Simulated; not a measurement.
# SiO: the cost of one run

Method: DFT PBE+D3(BJ), scalar-relativistic, plane waves, PAW.

3 further runs of the same task are left out: 3 set aside as unsound or not needed.

**1. Starting point**

It takes space group P2 (No. 3, monoclinic). The conventional cell has a = 2.675 Å, b = 4.435 Å, c = 21.714 Å, α = 90.00°, β = 90.00°, γ = 90.00°. Around Si (site symmetry 1) lie 3 O at 1.83 Å. O (site symmetry 1) has 3 Si at 1.83 Å as nearest neighbours.

As a file:

```
Si O
1.0
     4.43483    0.00000    0.00000
     0.00000    2.67474    0.00000
     0.00000    0.00000   21.71438
Si O
4 4
Direct
  0.16798 0.25000 0.30428
  0.66798 0.75000 0.20724
  0.66798 0.08333 0.58553
  0.16798 0.58333 0.48849
  0.39202 0.75000 0.26992
  0.89202 0.25000 0.24160
  0.89202 0.58333 0.55117
  0.39202 0.08333 0.52285
```

This is the geometry of the first run shown, built on a cell relaxed beforehand with the same method.

**2. The scan**

Atoms count from 1 in the order of the input.

The upper layer of a bilayer is slid over the lower one; relaxed at each slide: nothing; the origin of the map has Si6 above Si1; the distance between the facing planes is held at 4.00 Å.

The axes are (1) slide of the upper layer along the first cell vector, from Si6 above Si1: 10 values from 0.0 to 0.9, periodic; (2) slide of the upper layer along the second cell vector, from Si6 above Si1: 6 values from 0.000 to 0.833, periodic.

Nothing else is relaxed. Points are written as (first, second).

The two vectors of the plane (Å): (4.435, 0.000, 0.000); (0.000, 2.675, 0.000).

**3. Grid point (0/10, 2/6) of the map's two axes**

The cell repeats along c, and a dipole correction in the vacuum removes the field between the copies.

The input, input.yaml:

```yaml
crystal:
  lattice:
    - [4.4348254913, 0.0, 0.0]
    - [0.0, 2.6747396557, 0.0]
    - [0.0, 0.0, 21.7143781019]
  atoms:
    - { symbol: Si, position: [0.1679831018, 0.25, 0.3042771485] }
    - { symbol: Si, position: [0.6679831018, 0.75, 0.2072359604] }
    - { symbol: O, position: [0.3920168982, 0.75, 0.269917529] }
    - { symbol: O, position: [-0.1079831018, 0.25, 0.2415955799] }
    - { symbol: Si, position: [-0.3320168982, 0.0833333333, 0.5855280792] }
    - { symbol: Si, position: [0.1679831018, 0.5833333333, 0.4884868911] }
    - { symbol: O, position: [-0.1079831018, 0.5833333333, 0.5511684597] }
    - { symbol: O, position: [-0.6079831018, 0.0833333333, 0.5228465106] }
basis:
  ecutwfc: 420
kpoints:
  mp_grid: { grid: [6, 10, 1] }
hamiltonian:
  xc: pbe
  pseudopotentials: { kind: paw, paw: { folder: soft_1 } }
  dispersion: d3bj
scf:
  occupations: { method: gaussian, width: 0.05 }
output:
  forces: true
  eigenvalues: true
  write_density: true
  write_potential: true
  elf: true
  volumetric_format: npy
efield:
  axis: 3
  dipole_correction: true
  ramp_width: 0.04
```

Started as:

```bash
> dft run input.yaml --threads 1 --pin off --max-ram 3072MiB --backend cpu --events-out ev --progress --plain --runs-dir out
```

What time and memory should one allow on 1 thread of AMD EPYC 9R45 (Zen 5), shared host?

About 12 s, with a peak of 0.54 GiB.
